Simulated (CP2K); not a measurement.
# BSiH4SeCl (SMILES [SiH3][Se]BCl): PM6

Aim: the vertical ionisation energy of BSiH4SeCl at PM6, from 2 runs. 

The results are computed with CP2K 2026.2.

1 further run of the same task is left out (set aside as unsound or not needed).

### Step 1. The structure to begin with

BSiH4SeCl has 8 atoms, charge 0, and is taken as a singlet. SMILES: `[SiH3][Se]BCl`. Geometry: a GFN2-xTB relaxation, a rough one for these elements and not checked as a minimum. This is one conformer, not always the lowest.

Bond lengths: Si1–Se2 2.293 Å, Se2–B3 1.946 Å, B3–Cl4 1.682 Å, Si1–H5 1.462 Å, Si1–H6 1.454 Å, Si1–H7 1.461 Å, B3–H8 1.173 Å. Angles: Si1–Se2–B3 99.4°, Se2–B3–Cl4 121.5°, Se2–Si1–H5 108.2°, Se2–Si1–H6 101.9°, Se2–Si1–H7 109.0°, Se2–B3–H8 119.1°, Cl4–B3–H8 119.4°, H5–Si1–H6 113.1°, H5–Si1–H7 110.6°, H6–Si1–H7 113.5°.

### Step 2. The energy at PM6

File molecule.pdb:

```
HETATM    1 Si   MOL A   1      -0.836   0.985  -0.659  1.00  0.00          SI
HETATM    2 Se   MOL A   1      -0.408   0.066   1.398  1.00  0.00          SE
HETATM    3 B    MOL A   1       0.913  -1.266   0.881  1.00  0.00           B
HETATM    4 Cl   MOL A   1       2.553  -0.898   0.816  1.00  0.00          CL
HETATM    5 H    MOL A   1      -1.383  -0.060  -1.522  1.00  0.00           H
HETATM    6 H    MOL A   1      -1.804   2.018  -0.329  1.00  0.00           H
HETATM    7 H    MOL A   1       0.409   1.510  -1.214  1.00  0.00           H
HETATM    8 H    MOL A   1       0.557  -2.355   0.629  1.00  0.00           H
END
```

File molecule.inp:

```
&GLOBAL
  PROJECT_NAME molecule
  RUN_TYPE ENERGY
  PRINT_LEVEL MEDIUM
&END GLOBAL
&FORCE_EVAL
  METHOD QS
  &DFT
    ! Quickstep
    &QS
      METHOD PM6
      EPS_DEFAULT 1.0E-10
      &SE
        &COULOMB
          CUTOFF [angstrom] 50
          RC_RANGE [angstrom] 0
        &END COULOMB
        &EXCHANGE
          CUTOFF [angstrom] 50
          RC_RANGE [angstrom] 0
        &END EXCHANGE
      &END SE
    &END QS
    ! no periodic images
    &POISSON
      PERIODIC NONE
      POISSON_SOLVER ANALYTIC
    &END POISSON
    ! self-consistent field
    &SCF
      SCF_GUESS ATOMIC
      EPS_SCF 1.0E-07
      MAX_SCF 150
      ADDED_MOS 8
      &DIAGONALIZATION
        ALGORITHM STANDARD
      &END DIAGONALIZATION
      &MIXING
        METHOD DIRECT_P_MIXING
        ALPHA 0.4
      &END MIXING
    &END SCF
    &PRINT
      &MOMENTS
        PERIODIC F
        REFERENCE COM
        MAX_MOMENT 1
      &END MOMENTS
      &MO ON
        ENERGIES T
        OCCUPATION_NUMBERS T
        NDIGITS 6
        &EACH
          QS_SCF 0
        &END EACH
        ADD_LAST NUMERIC
      &END MO
      &HIRSHFELD OFF
      &END HIRSHFELD
    &END PRINT
  &END DFT
  &SUBSYS
    &CELL
      ABC 16.4 16.4 14.9
      PERIODIC NONE
    &END CELL
    &TOPOLOGY
      COORD_FILE_NAME molecule.pdb
      COORD_FILE_FORMAT PDB
      CONN_FILE_FORMAT OFF
      &CENTER_COORDINATES
      &END CENTER_COORDINATES
    &END TOPOLOGY
  &END SUBSYS
&END FORCE_EVAL
```

The run is started by

```bash
$ OMP_NUM_THREADS=1 cp2k.psmp molecule.inp > molecule.out
```

Log:

```text
CP2K| version string:                                       CP2K version 2026.2
[...]
 GLOBAL| Method name                                                        CP2K
[...]
 GLOBAL| Run type                                                         ENERGY
[...]
                             - Atoms:                                          8
[...]
                             - Spherical basis functions:                     30
[...]
 Number of electrons:                                                         24
[...]
     1 P_Mix/Diag. 0.40E+00    0.0     0.67527498       -17.5179076214 -1.75E+01
[...]
    22 DIIS/Diag.  0.34E-07    0.0     0.00000007       -21.3764076077 -9.24E-14
  *** SCF run converged in    22 steps ***
  Core-core repulsion energy [eV]:                           1003.71593846953147
  Core Hamiltonian energy [eV]:                              -858.89379763967906
  Two-electron integral energy [eV]:                        -1453.00754743528137
  Electronic energy [eV]:                                   -1585.39757135731975
  Total energy [eV]:                                         -581.68163288778828
  Atomic reference energy [eV]:                               578.37049084139358
  Heat of formation [kcal/mol]:                               -76.35675558882687
[...]
 SE_DIPOLE| Moment [Debye]          0.18851434       0.03299490       1.33548024
 SE_DIPOLE| Derivative [a.u.]       0.00000000       0.00000000       0.00000000
 ENERGY| Total FORCE_EVAL ( QS ) energy [hartree]            -21.376407607716658
[...]
```

Run time: 0.3 s. Hardware: 1 thread of Arm Neoverse V1, shared host.

### Step 3. The doublet cation, same level

molecule.pdb is that of step 2.

File job.inp:

```
&GLOBAL
 PROJECT_NAME job
 RUN_TYPE ENERGY
 PRINT_LEVEL MEDIUM
&END GLOBAL

&FORCE_EVAL
 METHOD QS
 &DFT
  CHARGE 1
  MULTIPLICITY 2
  UNRESTRICTED_KOHN_SHAM T
  &QS
   METHOD PM6
   EPS_DEFAULT 1.0E-10
   &SE
    &COULOMB
     CUTOFF [angstrom] 50
     RC_RANGE [angstrom] 0
    &END COULOMB
    &EXCHANGE
     CUTOFF [angstrom] 50
     RC_RANGE [angstrom] 0
    &END EXCHANGE
   &END SE
  &END QS
  &POISSON
   PERIODIC NONE
   POISSON_SOLVER ANALYTIC
  &END POISSON
  &SCF
   SCF_GUESS ATOMIC
   EPS_SCF 1.0E-07
   MAX_SCF 100
   ADDED_MOS 8
   &DIAGONALIZATION
    ALGORITHM STANDARD
   &END DIAGONALIZATION
   &MIXING
    METHOD DIRECT_P_MIXING
    ALPHA 0.4
   &END MIXING
  &END SCF
  &PRINT
   &MOMENTS
    PERIODIC F
    REFERENCE COM
    MAX_MOMENT 1
   &END MOMENTS
   &MO ON
    ENERGIES T
    OCCUPATION_NUMBERS T
    NDIGITS 6
    &EACH
     QS_SCF 0
    &END EACH
    ADD_LAST NUMERIC
   &END MO
   &HIRSHFELD OFF
   &END HIRSHFELD
  &END PRINT
 &END DFT
 &SUBSYS
  &CELL
   ABC 16.4 16.4 14.9
   PERIODIC NONE
  &END CELL
  &TOPOLOGY
   COORD_FILE_NAME molecule.pdb
   COORD_FILE_FORMAT PDB
   CONN_FILE_FORMAT OFF
   &CENTER_COORDINATES
   &END CENTER_COORDINATES
  &END TOPOLOGY
 &END SUBSYS
&END FORCE_EVAL
```

The run is started by

```bash
$ OMP_NUM_THREADS=1 cp2k.psmp -i job.inp > job.out 2>&1
```

Log:

```text
CP2K| version string:                                       CP2K version 2026.2
[...]
 GLOBAL| Method name                                                        CP2K
[...]
 GLOBAL| Run type                                                         ENERGY
[...]
                             - Atoms:                                          8
[...]
                             - Spherical basis functions:                     30
[...]
 Number of electrons:                                                         12
[...]
     1 P_Mix/Diag. 0.40E+00    0.0     0.46083358       -17.7690757972 -1.78E+01
[...]
    25 DIIS/Diag.  0.56E-07    0.0     0.00000009       -21.0624763263 -1.56E-13
  *** SCF run converged in    25 steps ***
  Core-core repulsion energy [eV]:                           1003.71593846953147
  Core Hamiltonian energy [eV]:                              -826.30391546209751
  Two-electron integral energy [eV]:                        -1501.10230258442380
  Electronic energy [eV]:                                   -1576.85506675430952
  Total energy [eV]:                                         -573.13912828477794
  Atomic reference energy [eV]:                               578.37049084139358
  Heat of formation [kcal/mol]:                               120.63809602097500
[...]
 SE_DIPOLE| Moment [Debye]          1.90926575      -0.62370400       1.34217691
 SE_DIPOLE| Derivative [a.u.]       0.00000000       0.00000000       0.00000000
 ENERGY| Total FORCE_EVAL ( QS ) energy [hartree]            -21.062476326307312
[...]
```

Wall time 0.34 s (1 thread of Arm Neoverse V1, shared host).

### Step 4. Results

At PM6:

| quantity | value |
| --- | --- |
| singlet BSiH4SeCl: total energy | -21.37641 Eh |
| singlet BSiH4SeCl: dipole moment | 1.35 D |
| singlet BSiH4SeCl: HOMO energy | -8.87 eV |
| singlet BSiH4SeCl: LUMO energy | -1.57 eV |
| singlet BSiH4SeCl: HOMO–LUMO gap | 7.30 eV |
| singlet BSiH4SeCl: heat of formation | -76.4 kcal/mol |
| doublet cation: total energy | -21.06248 Eh |
| doublet cation: HOMO energy (highest over α and β) | -14.68 eV |
| doublet cation: LUMO energy (lowest over α and β) | -8.23 eV |
| doublet cation: heat of formation | 120.6 kcal/mol |
| vertical ionisation energy (to the doublet cation) | 8.543 eV |

What this shows: The vertical ionisation energy comes to 8.54 eV (197 kcal/mol).
